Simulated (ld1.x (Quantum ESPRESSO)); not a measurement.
# Potentials for Au that differ in a few settings

Aim: generate and test one potential in full, then change a few of its settings and see what happens to hardness, ghosts and transferability.

The numbers are computed with ld1.x (Quantum ESPRESSO) 7.5 (LDA (PZ), fully relativistic, spin-unpolarised reference atom).

1 further run of the same task is left out (set aside as unsound or not needed).

### Step 1. The design

Typed settings, in words:

```json
{
 "element": "gold (Au, Z = 79)",
 "type": "PAW",
 "frozen core": "[Kr] 4d10 4f14 5s2",
 "valence charge": "17",
 "reference configuration": "5p6 5d10 6s1 6p0",
 "partial waves": "6s (bound): rcut 1.95, rcutus 2.50 bohr; 6s channel at 1.45 Ry: rcut 1.95, rcutus 2.50 bohr; 5p (bound): rcut 1.70, rcutus 2.05 bohr; 6p (bound, empty): rcut 1.70, rcutus 2.05 bohr; 5d (bound): rcut 1.10, rcutus 1.50 bohr; 5d channel at -0.2 Ry: rcut 1.10, rcutus 1.50 bohr; 5f channel at 0.1 Ry: rcut 1.90, rcutus 2.40 bohr; 5f channel at 0.55 Ry: rcut 1.90, rcutus 2.40 bohr",
 "local potential": "all-electron potential smoothed inside 1.70 bohr (lloc = -1)",
 "core correction": "a·sin(br)/r model core inside 1.54 bohr",
 "augmentation charge": "PSQ, inside the norm-conserving radii"
}
```

An earlier all-electron run gives the scale for the radii.

All-electron outer shells of the reference configuration (LDA (PZ), scalar-relativistic, ld1.x):

```json
{"shell": "5s", "level (eV)": "-108.78", "outermost node (bohr)": "0.48", "outermost maximum (bohr)": "0.84"}
{"shell": "4f", "level (eV)": "-81.59", "outermost node (bohr)": "–", "outermost maximum (bohr)": "0.37"}
{"shell": "5p", "level (eV)": "-60.06", "outermost node (bohr)": "0.52", "outermost maximum (bohr)": "0.96"}
{"shell": "5d", "level (eV)": "-7.12", "outermost node (bohr)": "0.56", "outermost maximum (bohr)": "1.21"}
{"shell": "6s", "level (eV)": "-6.09", "outermost node (bohr)": "1.11", "outermost maximum (bohr)": "2.32"}
{"shell": "6p", "level (eV)": "-0.89", "outermost node (bohr)": "1.32", "outermost maximum (bohr)": "3.51"}
```

### Step 2. Generation of the first potential

Input file Au.in:

```
 &input
   title='Au', zed=79., rel=2, dft='PZ', iswitch=3,
   config='[Xe] 4f14 5d10 5f-2 6s1 6p0', rel_dist='average',
   nld=7, rlderiv=2.70, eminld=-6.0, emaxld=5.0, deld=0.02
 /
 &inputp
   pseudotype=3, lpaw=.true., tm=.true., lloc=-1, rcloc=1.70,
   nlcc=.true., rcore=1.54,
   which_augfun='PSQ', rmatch_augfun_nc=.true.,
   file_pseudopw='Au.UPF', file_wfcaegen='ae.wfc', file_wfcncgen='nc.wfc', file_beta='beta', file_chi='chi', file_wfcusgen='us.wfc'
 /
8
6S  1  0   1.00   0.00  1.95  2.50  0.0
6S  1  0   0.00   1.45  1.95  2.50  0.0
5P  2  1   6.00   0.00  1.70  2.05  0.0
6P  3  1   0.00   0.00  1.70  2.05  0.0
5D  3  2  10.00   0.00  1.10  1.50  0.0
5D  3  2   0.00  -0.20  1.10  1.50  0.0
5F  4  3  -2.00   0.10  1.90  2.40  0.0
5F  4  3  -2.00   0.55  1.90  2.40  0.0
 &test
   configts(1)='5p6 5d10 6s1 6p0'
 /
```

The run is started by

```console
$ ld1.x < Au.in > Au.out
```

What the program wrote to Au.out (without the banner and most projector matrices):

```text
     Program LD1 v.7.5
 state nlj           5           2   1.5000000000000000       not converged
 state nlj           5           2   2.5000000000000000       not converged
 state nlj           5           1  0.50000000000000000       not converged
 state nlj           5           1   1.5000000000000000       not converged
 state nlj           4           3   2.5000000000000000       not converged
 state nlj           4           3   3.5000000000000000       not converged
 state nlj           5           2   1.5000000000000000       not converged
 state nlj           5           2   2.5000000000000000       not converged
 state nlj           6           0  0.50000000000000000       not converged
 state nlj           6           1  0.50000000000000000       not converged
 state nlj           6           1   1.5000000000000000       not converged
 classical turning point too close to mesh           6           1           1
 classical turning point too close to mesh           6           1          -2
     --------------------------- All-electron run ----------------------------

     Au
     dirac relativistic calculation

     atomic number is 79.00
     dft =PZ   lsd =0 sic =0 latt =0  beta=0.20 tr2=1.0E-14
     Exchange-correlation= PZ
                           (   1   1   0   0   0   0   0)
     mesh =1279 r(mesh) = 100.03820 a.u. xmin = -7.00 dx = 0.01250
     1 Ry =  13.60569312 eV, c = 137.03599908

     n l j   nl                  e(Ry)          e(Ha)          e(eV)
     Spin orbit split results
     1 0 0.5 1S 1( 2.00)     -5923.3921     -2961.6960    -80591.8551
     2 0 0.5 2S 1( 2.00)     -1044.3807      -522.1903    -14209.5229
     2 1 0.5 2P 1( 2.00)     -1001.6812      -500.8406    -13628.5674
     2 1 1.5 2P 1( 4.00)      -866.8888      -433.4444    -11794.6232
     3 0 0.5 3S 1( 2.00)      -246.4505      -123.2253     -3353.1302
     3 1 0.5 3P 1( 2.00)      -227.2349      -113.6174     -3091.6880
     3 1 1.5 3P 1( 4.00)      -197.4966       -98.7483     -2687.0778
     4 0 0.5 4S 1( 2.00)       -53.4415       -26.7207      -727.1080
     4 1 0.5 4P 1( 2.00)       -45.2524       -22.6262      -615.6899
     4 1 1.5 4P 1( 4.00)       -38.1023       -19.0511      -518.4077
     3 2 1.5 3D 1( 4.00)      -165.5274       -82.7637     -2252.1144
     3 2 2.5 3D 1( 6.00)      -159.1318       -79.5659     -2165.0982
     5 0 0.5 5S 1( 2.00)        -7.9758        -3.9879      -108.5157
     5 1 0.5 5P 1( 2.00)        -5.3104        -2.6552       -72.2510
     5 1 1.5 5P 1( 4.00)        -4.0845        -2.0422       -55.5720
     4 2 1.5 4D 1( 4.00)       -24.6891       -12.3446      -335.9129
     4 2 2.5 4D 1( 6.00)       -23.3577       -11.6789      -317.7980
     4 3 2.5 4F 1( 6.00)        -6.1362        -3.0681       -83.4877
     4 3 3.5 4F 1( 8.00)        -5.8558        -2.9279       -79.6722
     5 2 1.5 5D 1( 4.00)        -0.5942        -0.2971        -8.0847
     5 2 2.5 5D 1( 6.00)        -0.4812        -0.2406        -6.5471
     6 0 0.5 6S 1( 1.00)        -0.4488        -0.2244        -6.1064
     6 1 0.5 6P 1( 0.00)        -0.0977        -0.0489        -1.3297
     6 1 1.5 6P 1( 0.00)        -0.0559        -0.0279        -0.7605
     Averaged results
     1 0     1S 1( 2.00)     -5923.3921     -2961.6960    -80591.8551
     2 0     2S 1( 2.00)     -1044.3807      -522.1903    -14209.5229
     2 1     2P 1( 6.00)      -911.8196      -455.9098    -12405.9379
     3 0     3S 1( 2.00)      -246.4505      -123.2253     -3353.1302
     3 1     3P 1( 6.00)      -207.4093      -103.7047     -2821.9479
     4 0     4S 1( 2.00)       -53.4415       -26.7207      -727.1080
     4 1     4P 1( 6.00)       -40.4856       -20.2428      -550.8351
     3 2     3D 1(10.00)      -161.6900       -80.8450     -2199.9047
     5 0     5S 1( 2.00)        -7.9758        -3.9879      -108.5157
     5 1     5P 1( 6.00)        -4.4931        -2.2465       -61.1317
     4 2     4D 1(10.00)       -23.8903       -11.9451      -325.0440
     4 3     4F 1(14.00)        -5.9760        -2.9880       -81.3074
     5 2     5D 1(10.00)        -0.5264        -0.2632        -7.1622
     6 0     6S 1( 1.00)        -0.4488        -0.2244        -6.1064
     6 1     6P 1( 0.00)        -0.0698        -0.0349        -0.9503

     final scf error:  3.6E-15 reached in  36 iterations

     Etot =  -38075.090438 Ry,  -19037.545219 Ha, -518037.996136 eV

     Ekin =   43748.329882 Ry,   21874.164941 Ha,  595226.351013 eV
     Encl =  -95939.619006 Ry,  -47969.809503 Ha,-1305325.014533 eV
     Eh   =   14825.896804 Ry,    7412.948402 Ha,  201716.602185 eV
     Exc  =    -709.698118 Ry,    -354.849059 Ha,   -9655.934801 eV

     normalization and overlap integrals

     s(1S/1S) =  1.000000  <r> =   0.0169  <r2> =    0.0004  r(max) =   0.0104
     s(2S/2S) =  1.000000  <r> =   0.0705  <r2> =    0.0059  r(max) =   0.0604
     s(2P/2P) =  1.000000  <r> =   0.0580  <r2> =    0.0042  r(max) =   0.0447
     s(2P/2P) =  1.000000  <r> =   0.0665  <r2> =    0.0054  r(max) =   0.0520
     s(3S/3S) =  1.000000  <r> =   0.1834  <r2> =    0.0386  r(max) =   0.1704
     s(3P/3P) =  1.000000  <r> =   0.1737  <r2> =    0.0352  r(max) =   0.1581
     s(3P/3P) =  1.000000  <r> =   0.1894  <r2> =    0.0416  r(max) =   0.1726
     s(4S/4S) =  1.000000  <r> =   0.4071  <r2> =    0.1873  r(max) =   0.3841
     s(4P/4P) =  1.000000  <r> =   0.4095  <r2> =    0.1911  r(max) =   0.3793
     s(4P/4P) =  1.000000  <r> =   0.4438  <r2> =    0.2240  r(max) =   0.4140
     s(3D/3D) =  1.000000  <r> =   0.1649  <r2> =    0.0319  r(max) =   0.1361
     s(3D/3D) =  1.000000  <r> =   0.1697  <r2> =    0.0337  r(max) =   0.1395
     s(5S/5S) =  1.000000  <r> =   0.9267  <r2> =    0.9644  r(max) =   0.8441
     s(5P/5P) =  1.000000  <r> =   1.0023  <r2> =    1.1370  r(max) =   0.8986
     s(5P/5P) =  1.000000  <r> =   1.1031  <r2> =    1.3796  r(max) =   0.9807
     s(4D/4D) =  1.000000  <r> =   0.4521  <r2> =    0.2365  r(max) =   0.4038
     s(4D/4D) =  1.000000  <r> =   0.4634  <r2> =    0.2483  r(max) =   0.4140
     s(4F/4F) =  1.000000  <r> =   0.4953  <r2> =    0.2975  r(max) =   0.3746
     s(4F/4F) =  1.000000  <r> =   0.5023  <r2> =    0.3061  r(max) =   0.3793
     s(5D/5D) =  1.000000  <r> =   1.5724  <r2> =    2.9860  r(max) =   1.1979
     s(5D/5D) =  1.000000  <r> =   1.6593  <r2> =    3.3537  r(max) =   1.2282
     s(6S/6S) =  1.000000  <r> =   2.8369  <r2> =    9.2717  r(max) =   2.3234
     s(6P/6P) =  1.000000  <r> =   4.2036  <r2> =   21.2524  r(max) =   3.1363
     s(6P/6P) =  1.000000  <r> =   4.9977  <r2> =   30.3955  r(max) =   3.6897

     ------------------------ End of All-electron run ------------------------

     --------------------- Generating PAW atomic setup --------------------

      Generating local potential from pseudized AE potential:
      Matching radius rcloc =   1.7000

      Local pseudo, rcloc= 1.700 Estimated cut-off energy=     8.83 Ry

      Computing core charge for nlcc:

       r > 1.56 : true rho core
       r < 1.56 : rho core = a sin(br)/r    a=   0.91  b=   1.80

      Integrated core pseudo-charge :   0.93

     Fully relativistic calculation: |psi|^2

     Wfc 6S LC norm =  0.99993996 SC norm =  0.00005761 missing  0.00000243
     Speed at rcutus      0.497 a.u.,  v/c =  0.003624,  (v/c)^2 =  0.00001314

     Wfc 5P LC norm =  0.99949515 SC norm =  0.00050485 missing  0.00000000
     Speed at rcutus      0.384 a.u.,  v/c =  0.002804,  (v/c)^2 = -0.00000787

     Wfc 5P LC norm =  0.99957637 SC norm =  0.00042360 missing  0.00000003
     Speed at rcutus      0.443 a.u.,  v/c =  0.003230,  (v/c)^2 = -0.00001043

     Wfc 6P LC norm =  0.99997491 SC norm =  0.00002488 missing  0.00000021
     Speed at rcutus      0.490 a.u.,  v/c =  0.003574,  (v/c)^2 =  0.00001277

     Wfc 6P LC norm =  0.99998284 SC norm =  0.00001416 missing  0.00000299
     Speed at rcutus      0.349 a.u.,  v/c =  0.002550,  (v/c)^2 =  0.00000650

     Wfc 5D LC norm =  0.99978055 SC norm =  0.00021942 missing  0.00000004
     Speed at rcutus      1.466 a.u.,  v/c =  0.010699,  (v/c)^2 =  0.00011447

     Wfc 5D LC norm =  0.99980057 SC norm =  0.00019776 missing  0.00000167
     Speed at rcutus      1.483 a.u.,  v/c =  0.010820,  (v/c)^2 =  0.00011708
      Wfc-us  6S rcutus= 2.473  Estimated cut-off energy=     7.43 Ry
      Wfc-us  6S rcutus= 2.473  Estimated cut-off energy=    11.55 Ry
      Wfc-us  5P rcutus= 2.025  Estimated cut-off energy=    21.93 Ry
      Wfc-us  5P rcutus= 2.025  Estimated cut-off energy=    21.50 Ry
      Wfc-us  6P rcutus= 2.025  Estimated cut-off energy=    16.66 Ry
      Wfc-us  6P rcutus= 2.025  Estimated cut-off energy=    40.06 Ry
      Wfc-us  5D rcutus= 1.500  Estimated cut-off energy=    50.68 Ry
      Wfc-us  5D rcutus= 1.500  Estimated cut-off energy=    50.43 Ry
      Wfc-us  5D rcutus= 1.500  Estimated cut-off energy=    51.71 Ry
      Wfc-us  5D rcutus= 1.500  Estimated cut-off energy=    51.10 Ry
      Wfc-us  5F rcutus= 2.412  Estimated cut-off energy=    24.02 Ry
      Wfc-us  5F rcutus= 2.412  Estimated cut-off energy=    24.02 Ry
      Wfc-us  5F rcutus= 2.412  Estimated cut-off energy=    24.39 Ry
      Wfc-us  5F rcutus= 2.412  Estimated cut-off energy=    24.38 Ry

     Required augmentation: PSQ   radius:    2.500000
      Problem with multipole  3  1: 13  3 l3=  4      0.0000183

     Q pseudized with Bessel functions
     Expected ecutrho=     349.4574 due to l1=  2   l2=  3

     Estimated PAW energy = -884.028651 Ryd

     The PAW screened D coefficients
     1.72598     1.84925     0.00000     0.00000     0.00000     0.00000
     0.00000     0.00000     0.00000     0.00000     0.00000     0.00000
     0.00000     0.00000
     1.84925     2.01683     0.00000     0.00000     0.00000     0.00000
     0.00000     0.00000     0.00000     0.00000     0.00000     0.00000
     0.00000     0.00000
     0.00000     0.00000    -3.69904     0.00000    -0.48829     0.00000
     0.00000     0.00000     0.00000     0.00000     0.00000     0.00000
     0.00000     0.00000
     0.00000     0.00000     0.00000    -1.82798     0.00000     0.93607
     0.00000     0.00000     0.00000     0.00000     0.00000     0.00000
     0.00000     0.00000
     0.00000     0.00000    -0.48829     0.00000     0.09097     0.00000
     0.00000     0.00000     0.00000     0.00000     0.00000     0.00000
     0.00000     0.00000
     0.00000     0.00000     0.00000     0.93607     0.00000     0.37102
     0.00000     0.00000     0.00000     0.00000     0.00000     0.00000
     0.00000     0.00000
     0.00000     0.00000     0.00000     0.00000     0.00000     0.00000
    -0.46577     0.00000    -0.32346     0.00000     0.00000     0.00000
     0.00000     0.00000
     0.00000     0.00000     0.00000     0.00000     0.00000     0.00000
     0.00000    -0.30919     0.00000    -0.22306     0.00000     0.00000
     0.00000     0.00000
     0.00000     0.00000     0.00000     0.00000     0.00000     0.00000
    -0.32346     0.00000    -0.22419     0.00000     0.00000     0.00000
     0.00000     0.00000
     0.00000     0.00000     0.00000     0.00000     0.00000     0.00000
     0.00000    -0.22306     0.00000    -0.16072     0.00000     0.00000
     0.00000     0.00000
     0.00000     0.00000     0.00000     0.00000     0.00000     0.00000
     0.00000     0.00000     0.00000     0.00000    -0.00047     0.00000
    -0.00077     0.00000
     0.00000     0.00000     0.00000     0.00000     0.00000     0.00000
     0.00000     0.00000     0.00000     0.00000     0.00000     0.00067
     0.00000     0.00042
     0.00000     0.00000     0.00000     0.00000     0.00000     0.00000
     0.00000     0.00000     0.00000     0.00000    -0.00077     0.00000
    -0.00033     0.00000
     0.00000     0.00000     0.00000     0.00000     0.00000     0.00000
     0.00000     0.00000     0.00000     0.00000     0.00000     0.00042
     0.00000     0.00086

     The PAW descreened D coefficients (US)
     0.95668     0.87526     0.00000     0.00000     0.00000     0.00000
     0.00000     0.00000     0.00000     0.00000     0.00000     0.00000
     0.00000     0.00000
     0.87526     0.77856     0.00000     0.00000     0.00000     0.00000
     0.00000     0.00000     0.00000     0.00000     0.00000     0.00000
     0.00000     0.00000
     0.00000     0.00000     4.69457     0.00000     1.50493     0.00000
     0.00000     0.00000     0.00000     0.00000     0.00000     0.00000
     0.00000     0.00000
     0.00000     0.00000     0.00000     3.61182     0.00000    -0.54585
     0.00000     0.00000     0.00000     0.00000     0.00000     0.00000
     0.00000     0.00000
     0.00000     0.00000     1.50493     0.00000     0.45257     0.00000
     0.00000     0.00000     0.00000     0.00000     0.00000     0.00000
     0.00000     0.00000
     0.00000     0.00000     0.00000    -0.54585     0.00000    -2.09070
     0.00000     0.00000     0.00000     0.00000     0.00000     0.00000
     0.00000     0.00000
     0.00000     0.00000     0.00000     0.00000     0.00000     0.00000
    -0.32262     0.00000    -0.21578     0.00000     0.00000     0.00000
     0.00000     0.00000
     0.00000     0.00000     0.00000     0.00000     0.00000     0.00000
     0.00000    -0.25520     0.00000    -0.17975     0.00000     0.00000
     0.00000     0.00000
     0.00000     0.00000     0.00000     0.00000     0.00000     0.00000
    -0.21578     0.00000    -0.14366     0.00000     0.00000     0.00000
     0.00000     0.00000
     0.00000     0.00000     0.00000     0.00000     0.00000     0.00000
     0.00000    -0.17975     0.00000    -0.12635     0.00000     0.00000
     0.00000     0.00000
     0.00000     0.00000     0.00000     0.00000     0.00000     0.00000
     0.00000     0.00000     0.00000     0.00000     0.03523     0.00000
     0.04342     0.00000
     0.00000     0.00000     0.00000     0.00000     0.00000     0.00000
     0.00000     0.00000     0.00000     0.00000     0.00000     0.03562
     0.00000     0.04335
     0.00000     0.00000     0.00000     0.00000     0.00000     0.00000
     0.00000     0.00000     0.00000     0.00000     0.04342     0.00000
     0.05396     0.00000
     0.00000     0.00000     0.00000     0.00000     0.00000     0.00000
     0.00000     0.00000     0.00000     0.00000     0.00000     0.04335
     0.00000     0.05326

     ------------------- End of pseudopotential generation -------------------

 state nlj           5           2   1.5000000000000000       not converged
 state nlj           5           2   2.5000000000000000       not converged
 state nlj           5           1  0.50000000000000000       not converged
 state nlj           5           1   1.5000000000000000       not converged
 state nlj           4           3   2.5000000000000000       not converged
 state nlj           4           3   3.5000000000000000       not converged
 state nlj           5           2   1.5000000000000000       not converged
 state nlj           5           2   2.5000000000000000       not converged
 state nlj           6           0  0.50000000000000000       not converged
 state nlj           6           1  0.50000000000000000       not converged
 state nlj           6           1   1.5000000000000000       not converged
 classical turning point too close to mesh           6           1           1
 classical turning point too close to mesh           6           1          -2
     [... the all-electron block is printed once more ...]


     Computing logarithmic derivative in   2.71644
     Computing logarithmic derivative in   2.71644
     Computing the partial wave expansion
     R is outside the sphere for l=    0 j= 0.50
     R is outside the sphere for l=    0 j= 0.50
     R is outside the sphere for l=    1 j= 0.50
     R is outside the sphere for l=    1 j= 0.50
     R is outside the sphere for l=    1 j= 1.50
     R is outside the sphere for l=    1 j= 1.50
     R is outside the sphere for l=    2 j= 1.50
     R is outside the sphere for l=    2 j= 1.50
     R is outside the sphere for l=    2 j= 2.50
     R is outside the sphere for l=    2 j= 2.50
     R is outside the sphere for l=    3 j= 2.50
     R is outside the sphere for l=    3 j= 2.50
     R is outside the sphere for l=    3 j= 3.50
     R is outside the sphere for l=    3 j= 3.50

     ---------------------- Testing the pseudopotential ----------------------

     Au
     dirac relativistic calculation

     atomic number is 79.00   valence charge is 17.00
     dft = SLA  PZ   NOGX NOGC   lsd =0 sic =0 latt =0  beta=0.20 tr2=1.0E-14
     mesh =1279 r(mesh) = 100.03820 xmin = -7.00 dx = 0.01250

     n l  j  nl             e AE (Ry)       e PS (Ry)    De AE-PS (Ry)
     2 1 0.5 5P   1( 2.00)       -5.31035       -5.31036        0.00000
     2 1 1.5 5P   1( 4.00)       -4.08447       -4.08447        0.00000
     3 2 1.5 5D   1( 4.00)       -0.59421       -0.59421       -0.00000
     3 2 2.5 5D   1( 6.00)       -0.48120       -0.48122        0.00001
     1 0 0.5 6S   1( 1.00)       -0.44881       -0.44882        0.00000
     3 1 0.5 6P   1( 0.00)       -0.09773       -0.09773       -0.00000
     3 1 1.5 6P   1( 0.00)       -0.05590       -0.05590       -0.00000

     eps = 2.4E-17  iter =  4

     Etot =  -38075.090438 Ry,  -19037.545219 Ha, -518037.996136 eV
     Etotps =  -884.028690 Ry,    -442.014345 Ha,  -12027.823065 eV

     Ekin =     379.897828 Ry,     189.948914 Ha,    5168.773264 eV
     Encl =    -733.165532 Ry,    -366.582766 Ha,   -9975.225230 eV
     Ehrt =     178.937136 Ry,      89.468568 Ha,    2434.563755 eV
     Ecxc =    -709.698122 Ry,    -354.849061 Ha,   -9655.934853 eV
     (Ecc =      -0.604997 Ry,      -0.302498 Ha,      -8.231402 eV)

     ---------------------- End of pseudopotential test ----------------------
```

Run time: 4.2 s. Hardware: 1 thread, shared host. This counts the later configuration tests of the new file too.

[end of part 1 of 4]
